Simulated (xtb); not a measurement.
# C2H6OSSi (SMILES [SiH3]COC=S), step by step, part 2 of 2

xtb 6.7.1 later snapshot. The steps go on from the part before.

## (3) An optimisation with harmonic vibrations at GFN2-xTB (run 3)

.CHRG

```
0
```

.UHF

```
0
```

start.xyz

```xyz
11

Si    -1.279464     0.381446     1.301882
C      0.299319     0.320870     0.209880
O      0.046171    -0.623242    -0.839401
C      1.003572    -0.839444    -1.707293
S      2.479842    -0.168198    -1.714162
H     -1.681215     1.794224     1.393194
H     -2.300344    -0.424972     0.627750
H     -0.974842    -0.139718     2.637196
H      1.177008    -0.101933     0.787045
H      0.619869     1.252548    -0.175633
H      0.670971    -1.496730    -2.507842
```

Started as:

```console
$ xtb start.xyz --gfn 2 --ohess tight -P 1 > run.log 2> xtb.err
```

Output, shortened:

```text
* xtb version 6.7.1
[...]
          :  # basis functions                  38          :
[...]
          :  # electrons                        30          :
[...]
          :  Hamiltonian                  GFN2-xTB          :
[...]
          :  net charge                          0          :
          :  unpaired electrons                  0          :
[...]
   *** convergence criteria satisfied after 12 iterations ***
[...]
   *** GEOMETRY OPTIMIZATION CONVERGED AFTER 31 ITERATIONS ***
[...]
   *** convergence criteria satisfied after 3 iterations ***
[...]
         ::                     SUMMARY                     ::
         :::::::::::::::::::::::::::::::::::::::::::::::::::::
         :: total energy             -16.356021522951 Eh    ::
         :: gradient norm              0.000141065015 Eh/a0 ::
         :: HOMO-LUMO gap              2.109510789894 eV    ::
         ::.................................................::
         :: SCC energy               -16.495538241971 Eh    ::
         :: -> isotropic ES            0.029080236124 Eh    ::
         :: -> anisotropic ES          0.001376923771 Eh    ::
         :: -> anisotropic XC          0.004571982371 Eh    ::
         :: -> dispersion             -0.007092896255 Eh    ::
         :: repulsion energy           0.139516719020 Eh    ::
         :: add. restraining           0.000000000000 Eh    ::
         :: total charge               0.000000000000 e     ::
         :::::::::::::::::::::::::::::::::::::::::::::::::::::
[...]
        15        2.0000           -0.3639294              -9.9030 (HOMO)
        16                         -0.2864062              -7.7935 (LUMO)
[...]
molecular dipole:
                 x           y           z       tot (Debye)
 q only:       -1.299       0.044       1.041
   full:       -1.124      -0.187       0.731       3.442
molecular quadrupole (traceless):
[...]
          | TOTAL ENERGY              -16.356021522951 Eh   |
          | TOTAL ENTHALPY            -16.276668985941 Eh   |
          | TOTAL FREE ENERGY         -16.316779096279 Eh   |
          | GRADIENT NORM               0.000140941213 Eh/α |
[...]
```

Standard error:

```text
normal termination of xtb
```

It also wrote xtbopt.xyz:

```text
11
 energy: -16.356021522951 gnorm: 0.000141065015 xtb: 6.7.1
Si          -1.27817810322918        0.38177925272578        1.28827823328786
C            0.22411897472960        0.43010772244208        0.10981544479206
O            0.15336259763304       -0.76670592877715       -0.66783981953915
C            1.10511832690090       -0.98608666617561       -1.54208070694066
S            2.37986682096595       -0.03482572098419       -1.85084683910071
H           -1.23115696444664        1.59473095415162        2.10303688139556
H           -2.48584742268203        0.33464626740916        0.46761638638682
H           -1.15851399687111       -0.82033052215401        2.10979546259405
H            1.18560250369486        0.45454053073490        0.63301437374985
H            0.21765981663165        1.29087226118851       -0.56667603004563
H            0.94885425431098       -1.92387744734473       -2.07149752031551
```

It took 0.42 s on 1 thread of Arm Neoverse V2, shared host.

## (4) An optimisation with harmonic vibrations at GFN2-xTB (run 4)

detailed.inp

```
$chrg 0
$spin 0
$end
```

start.xyz

```xyz
11
start
Si    -1.22910     0.36440     1.32190
C      0.15680     0.35630     0.10670
O      0.18730    -0.82140    -0.75590
C      1.27090    -1.00530    -1.67020
S      2.44690     0.02960    -1.98470
H     -1.22790     1.67360     2.11440
H     -2.54750     0.37990     0.58660
H     -1.18670    -0.73050     2.23630
H      1.08990     0.42790     0.73360
H      0.09090     1.24410    -0.51240
H      1.01390    -1.97560    -2.15570
```

Started as:

```console
$ xtb start.xyz --input detailed.inp --gfn2 --ohess tight | tee out.txt
```

Output, shortened:

```text
* xtb version 6.7.1
[...]
          :  # basis functions                  38          :
[...]
          :  # electrons                        30          :
[...]
          :  Hamiltonian                  GFN2-xTB          :
[...]
          :  net charge                          0          :
          :  unpaired electrons                  0          :
[...]
   *** convergence criteria satisfied after 12 iterations ***
[...]
   *** GEOMETRY OPTIMIZATION CONVERGED AFTER 10 ITERATIONS ***
[...]
   *** convergence criteria satisfied after 3 iterations ***
[...]
         ::                     SUMMARY                     ::
         :::::::::::::::::::::::::::::::::::::::::::::::::::::
         :: total energy             -16.356021645923 Eh    ::
         :: gradient norm              0.000345642921 Eh/a0 ::
         :: HOMO-LUMO gap              2.110762335436 eV    ::
         ::.................................................::
         :: SCC energy               -16.495571662543 Eh    ::
         :: -> isotropic ES            0.029081932282 Eh    ::
         :: -> anisotropic ES          0.001372816012 Eh    ::
         :: -> anisotropic XC          0.004574194317 Eh    ::
         :: -> dispersion             -0.007092902864 Eh    ::
         :: repulsion energy           0.139550016620 Eh    ::
         :: add. restraining           0.000000000000 Eh    ::
         :: total charge              -0.000000000000 e     ::
         :::::::::::::::::::::::::::::::::::::::::::::::::::::
[...]
        15        2.0000           -0.3639695              -9.9041 (HOMO)
        16                         -0.2864002              -7.7933 (LUMO)
[...]
molecular dipole:
                 x           y           z       tot (Debye)
 q only:       -1.285       0.032       1.056
   full:       -1.111      -0.200       0.747       3.440
molecular quadrupole (traceless):
[...]
          | TOTAL ENERGY              -16.356021645922 Eh   |
          | TOTAL ENTHALPY            -16.276669291128 Eh   |
          | TOTAL FREE ENERGY         -16.316793166235 Eh   |
          | GRADIENT NORM               0.000345992088 Eh/α |
[...]
```

Standard error:

```text
normal termination of xtb
```

It also wrote vibspectrum:

```text
$vibrational spectrum
#  mode     symmetry     wave number   IR intensity    selection rules
#                         cm**(-1)      (km*mol⁻¹)        IR
     1                      -0.00         0.00000          -
     2                      -0.00         0.00000          -
     3                      -0.00         0.00000          -
     4                       0.00         0.00000          -
     5                       0.00         0.00000          -
     6                       0.00         0.00000          -
     7        a             28.76         0.83383         YES
     8        a            107.65         0.09780         YES
     9        a            134.31         2.24824         YES
    10        a            209.66         8.52971         YES
    11        a            319.17        14.44975         YES
    12        a            509.52        28.12550         YES
    13        a            548.61        62.22701         YES
    14        a            563.09        13.82778         YES
    15        a            739.30        15.45153         YES
    16        a            768.26       133.44819         YES
    17        a            773.08       144.64639         YES
    18        a            773.97       187.73243         YES
    19        a            786.24       357.43669         YES
    20        a            793.70         2.82342         YES
    21        a            940.02        27.68496         YES
    22        a           1020.04         9.37220         YES
    23        a           1181.27        25.78980         YES
    24        a           1231.54        35.81825         YES
    25        a           1275.80        34.36893         YES
    26        a           1339.30       468.25344         YES
    27        a           1460.79        11.51076         YES
    28        a           2288.10       235.14774         YES
    29        a           2296.61       321.87683         YES
    30        a           2299.34       207.24624         YES
    31        a           2918.85        24.79144         YES
    32        a           2943.59         9.37039         YES
    33        a           2963.02        16.44579         YES
$end
```

Run time: 0.33 s. Hardware: 1 thread of Arm Neoverse V2, shared host.

## (5) Summary of results

What follows sums up all 2 parts.

```
                                       quantity          value
       run 1, GFN2-xTB: total energy at the end   -16.35439 Eh
                 run 1, GFN2-xTB: dipole moment         3.43 D
                   run 1, GFN2-xTB: HOMO energy       -9.90 eV
                   run 1, GFN2-xTB: LUMO energy       -7.79 eV
                 run 1, GFN2-xTB: HOMO–LUMO gap        2.11 eV
             run 1, GFN2-xTB: dispersion energy  -18.56 kJ/mol
run 1, GFN2-xTB: mean polarisability (D4 model)     77.7 bohr³
       run 3, GFN2-xTB: total energy at the end   -16.35602 Eh
                 run 3, GFN2-xTB: dipole moment         3.44 D
             run 3, GFN2-xTB: dispersion energy  -18.62 kJ/mol
    run 3, GFN2-xTB: lowest harmonic wavenumber        30 cm⁻¹
   run 3, GFN2-xTB: highest harmonic wavenumber      2964 cm⁻¹
             run 3, GFN2-xTB: zero-point energy   186.7 kJ/mol
       run 4, GFN2-xTB: total energy at the end   -16.35602 Eh
    run 4, GFN2-xTB: lowest harmonic wavenumber        29 cm⁻¹
   run 4, GFN2-xTB: highest harmonic wavenumber      2963 cm⁻¹
```

All 27 modes (run 3, GFN2-xTB) are real, so the shape is a minimum at this level. Mulliken charges (run 4, GFN2-xTB) run from -0.31 on S5 to +0.45 on Si1.
